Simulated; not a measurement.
# Sc2Si2Se: a trial structure relaxed, part 2 of 3

Aim: relax a trial structure of Sc2Si2Se and see where it ends.

DFT PBE, scalar-relativistic, plane waves, PAW.

**3. A loose first relaxation**

The input, input.yaml:

```yaml
crystal:
  lattice:
    - [2.68101496, 1.54788471, 4.58060862]
    - [-2.68101496, 1.54788471, 4.58060862]
    - [0.0, -3.09576942, 4.58060862]
  atoms:
    - { symbol: Sc, position: [0.39156892, 0.39156892, 0.39156892] }
    - { symbol: Sc, position: [0.60843108, 0.60843108, 0.60843108] }
    - { symbol: Si, position: [0.23748504, 0.23748504, 0.23748504] }
    - { symbol: Si, position: [0.76251496, 0.76251496, 0.76251496] }
    - { symbol: Se, position: [0.0, 0.0, 0.0] }
basis:
  ecutwfc: 420
kpoints:
  mp_grid: { grid: [6, 6, 6] }
hamiltonian:
  xc: pbe
scf:
  occupations: { method: gaussian, width: 0.1 }
  lower_state_search: "off"
output:
  forces: true
  stress: true
  eigenvalues: true
relax:
  adjacent_minimum: "off"
  f_tol: 0.04
  max_steps: 70
  cell: { stress_tol: 0.4 }
```

Started as:

```console
$ dft run input.yaml --threads 1 --pin off --max-ram 2560MiB --backend cpu --events-out ev --progress --plain --runs-dir out
```

Standard output:

```text
Warning: RAYON_NUM_THREADS=1 ignored (pool sized by the plan → 1); use --threads N
Engine: dft, aarch64-unknown-linux-gnu
Pseudopotentials: kind: paw
Pseudopotential: Sc, paw, valence charge 11, recommended cutoff 420 eV (normal), Sc.paw
Pseudopotential: Si, paw, valence charge 4, recommended cutoff 420 eV (normal), Si.paw
Pseudopotential: Se, paw, valence charge 16, recommended cutoff 420 eV (normal), Se.paw
Functional definition: PBE
  parameter kappa = 0.804
  parameter beta = 0.06672455060314922
  exchange = pbe_x(kappa = kappa, mu = beta*pi^2/3)
  correlation = pbe_c(beta = beta)
Crystal: 5 atoms, lattice volume = 114.054 Å³
Basis set: ecut = 420 eV, 2193 PW (Γ), exchange–correlation on 80×80×80 points (8 copies of the dense FFT grid, shifted against one another)
Bands: 28, of which v1, the nominal top of the filled ones, is band 23 counted from 1 (22 counted from 0)
Symmetry: 12 space group operations
Space group: R-3m (ITA 166), of the structure as read, at distance tolerance 4.8e-5 Å
k-points: 32 of 216
Non-local potential: Sc, projectors of the file, l = 0: 3, l = 1: 2, l = 2: 3, l = 3: 1
Non-local potential: Si, projectors of the file, l = 0: 2, l = 1: 2, l = 2: 2
Non-local potential: Se, projectors of the file, l = 0: 2, l = 1: 2, l = 2: 3, l = 3: 1
PAW form: soft (Blöchl's): semilocal exchange-correlation on the pseudo side does not see the compensation charge
PAW one-centre angular grid: Sc, 590 points (default); XC on 64 Gauss nodes
PAW one-centre angular grid: Si, 110 points (default); XC on 64 Gauss nodes
PAW one-centre angular grid: Se, 590 points (default); XC on 64 Gauss nodes
Initial density: superposition of atomic densities (neutral atoms: chi_scale 0, normalization atom), corrected by the library's trained network
Initial wavefunctions: pseudopotential atomic-orbital guess
Functional: x = pbe(κ = 0.804, μ = 0.2195149727645171), c = pbe(β = 0.06672455060314922)
SCF iter   1: F=—  HF=-11009.277784 eV  |F-HF|=—  |Δ(HF+E_count)|=         —  Δρ=4.69e-3  dr2=3.05e-2  ethr=1.77e-3  ⟨swp⟩=5.5  Hψ=3802  notcnv=0
preconditioner: auto → Kerker (q_TF=auto, 2.345 Å⁻¹)  [metal: Δε(μ)=0.005 eV  Ē_g=5.294 eV  σ=0.100 eV  W_gap=0.03  n_scr=26 (ndim 8)  ℏωp=15.5 eV  f_vac=0.000  D(μ)=6.25/eV (n_scr^D=58)]
SCF iter   2: F=—  HF=-11009.273611 eV  |F-HF|=—  |Δ(HF+E_count)|=   4.17e-3  Δρ=2.54e-3  dr2=9.65e-3  ethr=6.64e-5  ⟨swp⟩=1.0  Hψ=1152  notcnv=0
SCF iter   3: F=—  HF=-11009.272177 eV  |F-HF|=—  |Δ(HF+E_count)|=   1.43e-3  Δρ=4.46e-4  dr2=4.41e-4  ethr=2.10e-5  ⟨swp⟩=2.8  Hψ=1537  notcnv=0
SCF iter   4: F=—  HF=-11009.272055 eV  |F-HF|=—  |Δ(HF+E_count)|=   1.22e-4  Δρ=2.18e-4  dr2=4.97e-5  ethr=9.59e-7  ⟨swp⟩=2.0  Hψ=1564  notcnv=0
SCF iter   5: F=—  HF=-11009.272053 eV  |F-HF|=—  |Δ(HF+E_count)|=   1.82e-6  Δρ=6.51e-5  dr2=5.15e-6  ethr=1.08e-7  ⟨swp⟩=2.9  Hψ=1603  notcnv=0
SCF iter   6: F=—  HF=-11009.272054 eV  |F-HF|=—  |Δ(HF+E_count)|=   6.73e-7  Δρ=1.65e-5  dr2=3.03e-7  ethr=1.12e-8  ⟨swp⟩=2.3  Hψ=1146  notcnv=0
SCF iter   7: F=-11009.272054 eV  HF=-11009.272054 eV  |F-HF|=1.07e-9  |Δ(HF+E_count)|=   1.10e-7  Δρ=4.19e-6  dr2=1.71e-8  ethr=2.17e-10  ⟨swp⟩=5.9  Hψ=3673  notcnv=0
SCF 1 converged in 7 iterations: F = -11009.272054 eV  dr2 = 1.71e-8
relax step   1: F+E_penalty+E_count = -11009.27205421 eV  Δ(F+E_penalty+E_count) = +0.000e0 eV  max|allowed force component| = 6.919e0 eV/Å  Δτ_max = 0.0000 Å  P = +2.858 GPa  Ω = 114.054 Å³  (7 SCF iters, dr2 threshold 1.00e-7 eV, accepted)
Crystal: 5 atoms, lattice volume = 108.161 Å³
Basis set: ecut = 420 eV, 2121 PW (Γ), exchange–correlation on 80×80×80 points (8 copies of the dense FFT grid, shifted against one another)
Initial density: handed on by an earlier stage of this run
Initial wavefunctions: those handed on with the density
iter 1 solved again at ethr=1.71e-3 eV; its pass at ethr=3.10e-3 eV (dr2=7.88e-1 eV) is discarded
SCF iter   1: F=—  HF=-11012.223692 eV  |F-HF|=—  |Δ(HF+E_count)|=         —  Δρ=1.70e-2  dr2=7.90e-1  ethr=1.71e-3  ⟨swp⟩=1.0  Hψ=5753  notcnv=0
preconditioner: auto → Kerker (q_TF=auto, 2.366 Å⁻¹)  [metal: Δε(μ)=0.022 eV  Ē_g=5.515 eV  σ=0.100 eV  W_gap=0.12  n_scr=20 (ndim 8)  ℏωp=16.0 eV  f_vac=0.000  D(μ)=4.69/eV (n_scr^D=46)]
SCF iter   2: F=—  HF=-11012.090656 eV  |F-HF|=—  |Δ(HF+E_count)|=   1.33e-1  Δρ=8.32e-3  dr2=2.16e-1  ethr=1.71e-3  ⟨swp⟩=2.2  Hψ=1147  notcnv=0
SCF iter   3: F=—  HF=-11012.039880 eV  |F-HF|=—  |Δ(HF+E_count)|=   5.08e-2  Δρ=2.85e-3  dr2=2.57e-2  ethr=4.70e-4  ⟨swp⟩=2.0  Hψ=1215  notcnv=0
SCF iter   4: F=—  HF=-11012.034537 eV  |F-HF|=—  |Δ(HF+E_count)|=   5.34e-3  Δρ=7.34e-4  dr2=1.13e-3  ethr=5.58e-5  ⟨swp⟩=2.0  Hψ=1176  notcnv=0
SCF iter   5: F=—  HF=-11012.034335 eV  |F-HF|=—  |Δ(HF+E_count)|=   2.02e-4  Δρ=3.13e-4  dr2=1.20e-4  ethr=2.45e-6  ⟨swp⟩=2.0  Hψ=1599  notcnv=0
SCF iter   6: F=—  HF=-11012.034219 eV  |F-HF|=—  |Δ(HF+E_count)|=   1.16e-4  Δρ=1.09e-4  dr2=1.66e-5  ethr=2.60e-7  ⟨swp⟩=2.0  Hψ=1568  notcnv=0
SCF iter   7: F=—  HF=-11012.034220 eV  |F-HF|=—  |Δ(HF+E_count)|=   7.14e-7  Δρ=2.30e-5  dr2=5.55e-7  ethr=3.61e-8  ⟨swp⟩=2.0  Hψ=1403  notcnv=0
SCF iter   8: F=-11012.034220 eV  HF=-11012.034220 eV  |F-HF|=4.20e-9  |Δ(HF+E_count)|=   2.22e-8  Δρ=3.55e-6  dr2=1.62e-8  ethr=1.09e-9  ⟨swp⟩=6.0  Hψ=3903  notcnv=0
SCF 2 converged in 8 iterations: F = -11012.034220 eV  dr2 = 1.62e-8
relax step   2: F+E_penalty+E_count = -11012.03421973 eV  Δ(F+E_penalty+E_count) = -2.762e0 eV  max|allowed force component| = 3.513e0 eV/Å  Δτ_max = 0.1940 Å  P = -3.560 GPa  Ω = 108.161 Å³  energy of the carried Pulay correction = +7.905e-4 eV  (8 SCF iters, dr2 threshold 5.00e-7 eV, accepted)
Crystal: 5 atoms, lattice volume = 99.579 Å³
Basis set: ecut = 420 eV, 1935 PW (Γ), exchange–correlation on 80×80×80 points (8 copies of the dense FFT grid, shifted against one another)
iter 1 solved again at ethr=3.20e-4 eV; its pass at ethr=3.10e-3 eV (dr2=1.47e-1 eV) is discarded
SCF iter   1: F=—  HF=-11013.669521 eV  |F-HF|=—  |Δ(HF+E_count)|=         —  Δρ=9.44e-3  dr2=1.48e-1  ethr=3.20e-4  ⟨swp⟩=1.0  Hψ=5758  notcnv=0
preconditioner: auto → Kerker (q_TF=auto, 2.399 Å⁻¹)  [metal: Δε(μ)=0.027 eV  Ē_g=5.803 eV  σ=0.100 eV  W_gap=0.15  n_scr=20 (ndim 8)  ℏωp=16.6 eV  f_vac=0.000  D(μ)=4.57/eV (n_scr^D=46)]
SCF iter   2: F=—  HF=-11013.644549 eV  |F-HF|=—  |Δ(HF+E_count)|=   2.50e-2  Δρ=5.47e-3  dr2=4.95e-2  ethr=3.20e-4  ⟨swp⟩=1.2  Hψ=902  notcnv=0
SCF iter   3: F=—  HF=-11013.633053 eV  |F-HF|=—  |Δ(HF+E_count)|=   1.15e-2  Δρ=1.17e-3  dr2=2.25e-3  ethr=1.08e-4  ⟨swp⟩=2.2  Hψ=1247  notcnv=0
SCF iter   4: F=—  HF=-11013.632360 eV  |F-HF|=—  |Δ(HF+E_count)|=   6.93e-4  Δρ=5.03e-4  dr2=2.92e-4  ethr=4.89e-6  ⟨swp⟩=2.0  Hψ=1579  notcnv=0
SCF iter   5: F=—  HF=-11013.632287 eV  |F-HF|=—  |Δ(HF+E_count)|=   7.27e-5  Δρ=1.84e-4  dr2=4.79e-5  ethr=6.36e-7  ⟨swp⟩=2.0  Hψ=1572  notcnv=0
SCF iter   6: F=—  HF=-11013.632282 eV  |F-HF|=—  |Δ(HF+E_count)|=   4.81e-6  Δρ=6.77e-5  dr2=4.58e-6  ethr=1.04e-7  ⟨swp⟩=2.7  Hψ=1439  notcnv=0
SCF iter   7: F=-11013.632282 eV  HF=-11013.632282 eV  |F-HF|=3.48e-8  |Δ(HF+E_count)|=   2.16e-7  Δρ=1.06e-5  dr2=1.24e-7  ethr=1.09e-9  ⟨swp⟩=4.7  Hψ=4497  notcnv=0
SCF 3 converged in 7 iterations: F = -11013.632282 eV  dr2 = 1.24e-7
relax step   3: F+E_penalty+E_count = -11013.63228219 eV  Δ(F+E_penalty+E_count) = -1.598e0 eV  max|allowed force component| = 2.173e0 eV/Å  Δτ_max = 0.1946 Å  P = -3.865 GPa  Ω = 99.579 Å³  energy of the carried Pulay correction = +2.020e-3 eV  (7 SCF iters, dr2 threshold 5.00e-7 eV, accepted)
[... from here on, the SCF cycles and remarks between the steps are left out ...]
relax step   4: F+E_penalty+E_count = -11014.62554086 eV  Δ(F+E_penalty+E_count) = -9.933e-1 eV  max|allowed force component| = 9.555e-1 eV/Å  Δτ_max = 0.1730 Å  P = +0.595 GPa  Ω = 88.842 Å³  energy of the carried Pulay correction = +3.705e-3 eV  (7 SCF iters, dr2 threshold 5.00e-7 eV, accepted)
relax step   5: F+E_penalty+E_count = -11014.93682562 eV  Δ(F+E_penalty+E_count) = -3.113e-1 eV  max|allowed force component| = 3.997e-1 eV/Å  Δτ_max = 0.1060 Å  P = +0.249 GPa  Ω = 88.186 Å³  energy of the carried Pulay correction = +3.814e-3 eV  (7 SCF iters, dr2 threshold 5.00e-7 eV, accepted)
relax step   6: F+E_penalty+E_count = -11015.03421548 eV  Δ(F+E_penalty+E_count) = -9.739e-2 eV  max|allowed force component| = 3.121e-1 eV/Å  Δτ_max = 0.0816 Å  P = +1.355 GPa  Ω = 87.218 Å³  energy of the carried Pulay correction = +3.976e-3 eV  (7 SCF iters, dr2 threshold 5.00e-7 eV, accepted)
relax step   7: F+E_penalty+E_count = -11015.16215647 eV  Δ(F+E_penalty+E_count) = -1.279e-1 eV  max|allowed force component| = 2.968e-1 eV/Å  Δτ_max = 0.0607 Å  P = +0.516 GPa  Ω = 88.749 Å³  energy of the carried Pulay correction = +3.721e-3 eV  (7 SCF iters, dr2 threshold 5.00e-7 eV, accepted)
relax step   8: F+E_penalty+E_count = -11015.32423973 eV  Δ(F+E_penalty+E_count) = -1.621e-1 eV  max|allowed force component| = 3.087e-1 eV/Å  Δτ_max = 0.0559 Å  P = +0.548 GPa  Ω = 89.441 Å³  energy of the carried Pulay correction = +3.607e-3 eV  (7 SCF iters, dr2 threshold 5.00e-7 eV, accepted)
relax step   9: F+E_penalty+E_count = -11015.51461405 eV  Δ(F+E_penalty+E_count) = -1.904e-1 eV  max|allowed force component| = 2.472e-1 eV/Å  Δτ_max = 0.0396 Å  P = +0.557 GPa  Ω = 90.059 Å³  energy of the carried Pulay correction = +3.505e-3 eV  (7 SCF iters, dr2 threshold 5.00e-7 eV, accepted)
relax step  10: F+E_penalty+E_count = -11015.71105680 eV  Δ(F+E_penalty+E_count) = -1.964e-1 eV  max|allowed force component| = 3.283e-1 eV/Å  Δτ_max = 0.0313 Å  P = +0.586 GPa  Ω = 90.494 Å³  energy of the carried Pulay correction = +3.434e-3 eV  (7 SCF iters, dr2 threshold 5.00e-7 eV, accepted)
relax step  11: F+E_penalty+E_count = -11015.95660099 eV  Δ(F+E_penalty+E_count) = -2.455e-1 eV  max|allowed force component| = 3.165e-1 eV/Å  Δτ_max = 0.0141 Å  P = +0.183 GPa  Ω = 90.792 Å³  energy of the carried Pulay correction = +3.386e-3 eV  (7 SCF iters, dr2 threshold 5.00e-7 eV, accepted)
relax step  12: F+E_penalty+E_count = -11016.23146813 eV  Δ(F+E_penalty+E_count) = -2.749e-1 eV  max|allowed force component| = 1.074e-1 eV/Å  Δτ_max = 0.0389 Å  P = +1.207 GPa  Ω = 89.574 Å³  energy of the carried Pulay correction = +3.585e-3 eV  (6 SCF iters, dr2 threshold 5.00e-7 eV, accepted)
relax step  13: F+E_penalty+E_count = -11016.32686173 eV  Δ(F+E_penalty+E_count) = -9.539e-2 eV  max|allowed force component| = 4.960e-1 eV/Å  Δτ_max = 0.0479 Å  P = +0.593 GPa  Ω = 90.064 Å³  energy of the carried Pulay correction = +3.505e-3 eV  (7 SCF iters, dr2 threshold 5.00e-7 eV, accepted)
relax step  14: F+E_penalty+E_count = -11016.30731078 eV  Δ(F+E_penalty+E_count) = +1.955e-2 eV  max|allowed force component| = 4.172e-1 eV/Å  Δτ_max = 0.0503 Å  P = -3.124 GPa  Ω = 91.812 Å³  energy of the carried Pulay correction = +3.221e-3 eV  (8 SCF iters, dr2 threshold 5.00e-7 eV, rejected (line search))
relax step  15: F+E_penalty+E_count = -11016.35059222 eV  Δ(F+E_penalty+E_count) = -2.373e-2 eV  max|allowed force component| = 8.017e-2 eV/Å  Δτ_max = 0.0320 Å  P = +0.276 GPa  Ω = 89.564 Å³  energy of the carried Pulay correction = +3.586e-3 eV  (10 SCF iters, accepted)
relax step  16: F+E_penalty+E_count = -11016.35174507 eV  Δ(F+E_penalty+E_count) = -1.153e-3 eV  max|allowed force component| = 8.579e-3 eV/Å  Δτ_max = 0.0048 Å  P = +0.014 GPa  Ω = 89.846 Å³  energy of the carried Pulay correction = +3.540e-3 eV  (5 SCF iters, dr2 threshold 4.02e-7 eV, accepted)
relax step  17: F+E_penalty+E_count = -11016.68877775 eV  Δ(F+E_penalty+E_count) = -3.370e-1 eV  max|allowed force component| = 4.052e-2 eV/Å  Δτ_max = 0.0000 Å  P = +3.434 GPa  Ω = 89.846 Å³  stress off target by 1.01e1 GPa  SCF on the basis re-selected at this cell (its energy is not comparable with the rows above)  (8 SCF iters)
relax step  18: F+E_penalty+E_count = -11016.81090082 eV  Δ(F+E_penalty+E_count) = -1.221e-1 eV  max|allowed force component| = 3.904e-2 eV/Å  Δτ_max = 0.0081 Å  P = +2.225 GPa  Ω = 91.203 Å³  energy of the carried Pulay correction = -2.376e-4 eV  (7 SCF iters, dr2 threshold 5.00e-7 eV, accepted)
relax step  19: F+E_penalty+E_count = -11016.89575926 eV  Δ(F+E_penalty+E_count) = -8.486e-2 eV  max|allowed force component| = 1.855e-2 eV/Å  Δτ_max = 0.0057 Å  P = +0.821 GPa  Ω = 92.807 Å³  energy of the carried Pulay correction = -5.174e-4 eV  (7 SCF iters, dr2 threshold 5.00e-7 eV, accepted)
relax step  20: F+E_penalty+E_count = -11016.90652562 eV  Δ(F+E_penalty+E_count) = -1.077e-2 eV  max|allowed force component| = 6.353e-3 eV/Å  Δτ_max = 0.0057 Å  P = +0.132 GPa  Ω = 93.698 Å³  energy of the carried Pulay correction = -6.691e-4 eV  (6 SCF iters, dr2 threshold 5.00e-7 eV, accepted)
Basis set: ecut = 420 eV, 1835 PW (Γ), exchange–correlation on 100×100×100 points (8 copies of the dense FFT grid, shifted against one another)
iter 1 solved again at ethr=8.96e-8 eV; its pass at ethr=3.10e-3 eV (dr2=4.12e-5 eV) is discarded
SCF iter   1: F=—  HF=-11016.906398 eV  |F-HF|=—  |Δ(HF+E_count)|=         —  Δρ=5.10e-4  dr2=6.57e-6  ethr=8.96e-8  ⟨swp⟩=3.5  Hψ=6083  notcnv=0
preconditioner: auto → Kerker (q_TF=auto, 2.423 Å⁻¹)  [metal: Δε(μ)=0.044 eV  Ē_g=6.806 eV  σ=0.100 eV  W_gap=0.24  n_scr=28 (ndim 8)  ℏωp=17.2 eV  f_vac=0.000  D(μ)=2.84/eV (n_scr^D=22)]
SCF iter   2: F=—  HF=-11016.907313 eV  |F-HF|=—  |Δ(HF+E_count)|=   9.15e-4  Δρ=2.59e-4  dr2=1.69e-6  ethr=1.43e-8  ⟨swp⟩=2.1  Hψ=1149  notcnv=0
SCF iter   3: F=—  HF=-11016.907677 eV  |F-HF|=—  |Δ(HF+E_count)|=   3.65e-4  Δρ=1.92e-5  dr2=5.45e-8  ethr=3.67e-9  ⟨swp⟩=2.0  Hψ=1098  notcnv=0
SCF iter   4: F=—  HF=-11016.907679 eV  |F-HF|=—  |Δ(HF+E_count)|=   1.53e-6  Δρ=3.64e-6  dr2=2.25e-8  ethr=1.19e-10  ⟨swp⟩=2.0  Hψ=1569  notcnv=0
SCF iter   5: F=—  HF=-11016.907679 eV  |F-HF|=—  |Δ(HF+E_count)|=   1.88e-8  Δρ=1.79e-6  dr2=8.81e-9  ethr=4.89e-11  ⟨swp⟩=2.0  Hψ=1541  notcnv=0
SCF iter   6: F=-11016.907679 eV  HF=-11016.907679 eV  |F-HF|=6.06e-10  |Δ(HF+E_count)|=  2.44e-10  Δρ=5.41e-7  dr2=8.75e-10  ethr=6.96e-12  ⟨swp⟩=3.1  Hψ=3167  notcnv=0
SCF 21 converged in 6 iterations: F = -11016.907679 eV  dr2 = 8.75e-10
relax step  21: F+E_penalty+E_count = -11016.90767895 eV  Δ(F+E_penalty+E_count) = -1.153e-3 eV  max|allowed force component| = 6.420e-3 eV/Å  Δτ_max = 0.0000 Å  P = +0.142 GPa  Ω = 93.698 Å³  stress off target by 2.26e-1 GPa  SCF on the basis re-selected at this cell (its energy is not comparable with the rows above)  (6 SCF iters)
basis re-selected at this cell: Δ(F+E_penalty+E_count) = -1.153e-3 eV, ΔP = +0.010 GPa vs the last step (what re-selecting the basis moved, of the pressure what is left beyond the Pulay correction that the steps carried, after the strain that the cell walked since its last selection, with what the two solves' SCF thresholds leave and, on support functions, any second-order correction that the steps lacked; it is no measure of the basis error at this ecutwfc). The dense FFT grid was sized anew with the basis: this SCF ran on 50×50×50 points, the steps before it on 48×48×48, so part of this shift can come from that change (see relax.cell in the input reference). This SCF's stress stands 2.26e-1 GPa from its target on what of the cell is left free (relax.cell.stress_tol is 4.00e-1 GPa) and its largest allowed force component is 6.42e-3 eV/Å (relax.f_tol is 4.00e-2 eV/Å): within both
SCF converged after 6 iterations
Free energy (F): -11016.907679 eV
Harris-Foulkes:  -11016.907679 eV  (|F-HF|=6.06e-10)
Internal energy: -11016.893499 eV  (E = F + TS)
E sigma→0 (E₀):  -11016.900589 eV
Entropy (-TS):   -0.014180 eV (-2.836 meV/atom)
Fermi energy:    11.013043 eV
--- Per-component energies (eV) ---
  E_band       = -625.522985
  E_kinetic    = 730.296027
  E_local      = -4354.131227  (includes V_loc(G=0)·N_el)
  E_nonlocal   = -379.451330
  E_hartree    = 1926.473481
  E_xc         = -428.489506
  E_vxc        = -457.122975  (∫ρ·V_xc dr)
  E_paw        = -4847.865516  (= ΣΔE_a)
  E_vpaw       = -18.059553  (= ΣTr[D̂ρ^β])
  E_aug_tail   = -0.000538  (compensation charges beyond the density's cutoff)
  E_ewald      = -3663.724889
  E_smearing   = -0.014180  (= −TS)
  E_closure    = 0.000000  (closes the sum)
  Σ components = -11016.907679   (vs F -11016.907679, Δ=0.00e0)
--- Forces (eV/Å), atoms counted from 1 ---
  atom   1  Sc     0.00000000     0.00000000    -0.00642039
  atom   2  Sc    -0.00000000    -0.00000000     0.00642039
  atom   3  Si    -0.00000000    -0.00000000    -0.00341578
  atom   4  Si     0.00000000     0.00000000     0.00341578
  atom   5  Se     0.00000000     0.00000000     0.00000000
  max |Σ_I F_I| component: 1.85e-17 eV/Å
--- Stress (GPa, compression-positive) ---
        0.099837       0.000000       0.000000
        0.000000       0.099837       0.000000
        0.000000      -0.000000       0.226064
  P = ⅓ Tr σ = 0.1419 GPa (1.419 kbar)
--- Band table (eV; the first three rows and the last of 32) ---
  k-point 0: bands = ["-38.9682", "-38.9628", "-37.1193", "-37.1193", "-37.1154", "-37.1089", "-37.1089", "-17.6760", "-17.5898", "-17.5898", "-17.5894", "-17.5847", "-17.5847", "-2.9858", "-1.0119", "4.5992", "7.9326", "7.9326", "8.2831", "8.2831", "9.0410", "10.2162", "10.4488", "10.4488", "11.3812", "12.2309", "12.2309", "12.3984"]
  k-point 1: bands = ["-38.9671", "-38.9621", "-37.1193", "-37.1192", "-37.1153", "-37.1089", "-37.1088", "-17.6702", "-17.6064", "-17.5982", "-17.5930", "-17.5883", "-17.5882", "-2.8339", "-0.7594", "4.9664", "6.1314", "7.4176", "7.4958", "8.2696", "8.8319", "9.9694", "10.7682", "10.9528", "11.3633", "11.9049", "12.7286", "12.8003"]
  k-point 2: bands = ["-38.9649", "-38.9606", "-37.1193", "-37.1190", "-37.1152", "-37.1089", "-37.1086", "-17.6586", "-17.6387", "-17.6241", "-17.5990", "-17.5959", "-17.5874", "-2.5251", "0.0209", "3.7991", "5.8886", "6.3983", "6.8362", "7.9976", "8.3004", "9.5510", "9.7254", "11.8570", "11.9773", "12.3065", "12.8131", "13.2421"]
  k-point 31: bands = ["-38.9668", "-38.9641", "-37.1193", "-37.1193", "-37.1154", "-37.1089", "-37.1089", "-17.6513", "-17.6144", "-17.5911", "-17.5911", "-17.5835", "-17.5835", "-2.8927", "-1.2284", "6.0376", "6.5072", "7.6194", "7.6194", "8.9369", "8.9369", "10.1307", "10.1307", "11.1437", "11.3612", "11.3612", "11.4803", "12.4793"]
--- Relaxed structure (19 steps of the walk, 18 accepted, 2 SCFs on fresh bases) ---
  F+E_penalty+E_count = -11016.90767895 eV   max|allowed force component| = 6.420e-3 eV/Å   (the final SCF, on the basis selected at the relaxed cell)
  cell:  # Å, volume = 93.6980 Å³
    - [1.9631234921676184, 1.133409876655453, 7.01849959109524]
    - [-1.9631234921676184, 1.133409876655453, 7.01849959109524]
    - [1.1074404761891298e-33, -2.2668197533109056, 7.01849959109524]
  atoms:
    - { symbol: Sc, position: [0.4158772659221842, 0.4158772659221842, 0.4158772659221842] }
    - { symbol: Sc, position: [0.584122734077816, 0.584122734077816, 0.5841227340778161] }
    - { symbol: Si, position: [0.17347794699597144, 0.17347794699597144, 0.17347794699597144] }
    - { symbol: Si, position: [0.8265220530040289, 0.8265220530040289, 0.826522053004029] }
    - { symbol: Se, position: [2.587853435185693e-19, 2.5878534351856947e-19, 2.587853435185693e-19] }
```

Wall time 2.9 min (1 thread of Arm Neoverse V1, shared host); peak memory 0.48 GiB.

Step by step:

| step | E - E(step 1) (eV/cell) | largest force component (eV/Å) | pressure (GPa) | volume (Å³) |
| --- | --- | --- | --- | --- |
| 1 | 0.0000 | 6.9187 | 2.86 | 114.05 |
| 2 | -2.7622 | 3.5129 | -3.56 | 108.16 |
| 3 | -4.3602 | 2.1729 | -3.86 | 99.58 |
| 4 | -5.3535 | 0.9555 | 0.59 | 88.84 |
| 5 | -5.6648 | 0.3997 | 0.25 | 88.19 |
| 6 | -5.7622 | 0.3121 | 1.35 | 87.22 |
| 7 | -5.8901 | 0.2968 | 0.52 | 88.75 |
| 8 | -6.0522 | 0.3087 | 0.55 | 89.44 |
| 9 | -6.2426 | 0.2472 | 0.56 | 90.06 |
| 10 | -6.4390 | 0.3283 | 0.59 | 90.49 |
| 11 | -6.6845 | 0.3165 | 0.18 | 90.79 |
| 12 | -6.9594 | 0.1074 | 1.21 | 89.57 |
| 13 | -7.0548 | 0.4960 | 0.59 | 90.06 |
| 14 | -7.0353 | 0.4172 | -3.12 | 91.81 |
| 15 | -7.0785 | 0.0802 | 0.28 | 89.56 |
| 16 | -7.0797 | 0.0086 | 0.01 | 89.85 |
| 17 | -7.4167 | 0.0405 | 3.43 | 89.85 |
| 18 | -7.5388 | 0.0390 | 2.23 | 91.20 |
| 19 | -7.6237 | 0.0185 | 0.82 | 92.81 |
| 20 | -7.6345 | 0.0064 | 0.13 | 93.70 |
| 21 | -7.6356 | 0.0064 | 0.14 | 93.70 |

Step 1 is the start. Steps 17, 21 each repeat the geometry before them on a plane-wave basis chosen anew, so the energy can jump there without any move. Step 14 was tried and not accepted.

Lengths and angles in the start's conventional setting:

|  | before | after | change |
| --- | --- | --- | --- |
| a (Å) | 5.362 | 3.926 | -26.8 % |
| b (Å) | 5.362 | 3.926 | -26.8 % |
| c (Å) | 13.742 | 21.055 | +53.2 % |
| volume (Å³/atom) | 22.81 | 18.74 | -17.8 % |
| shortest distance (Å) | 2.117 | 2.285 | +7.9 % |
| space group (0.01 Å) | R-3m | R-3m | same |

Forces and stress were held to the start's 12 operations: a distortion of lower symmetry was not tested.

(Part 2 of 3 ends here.)
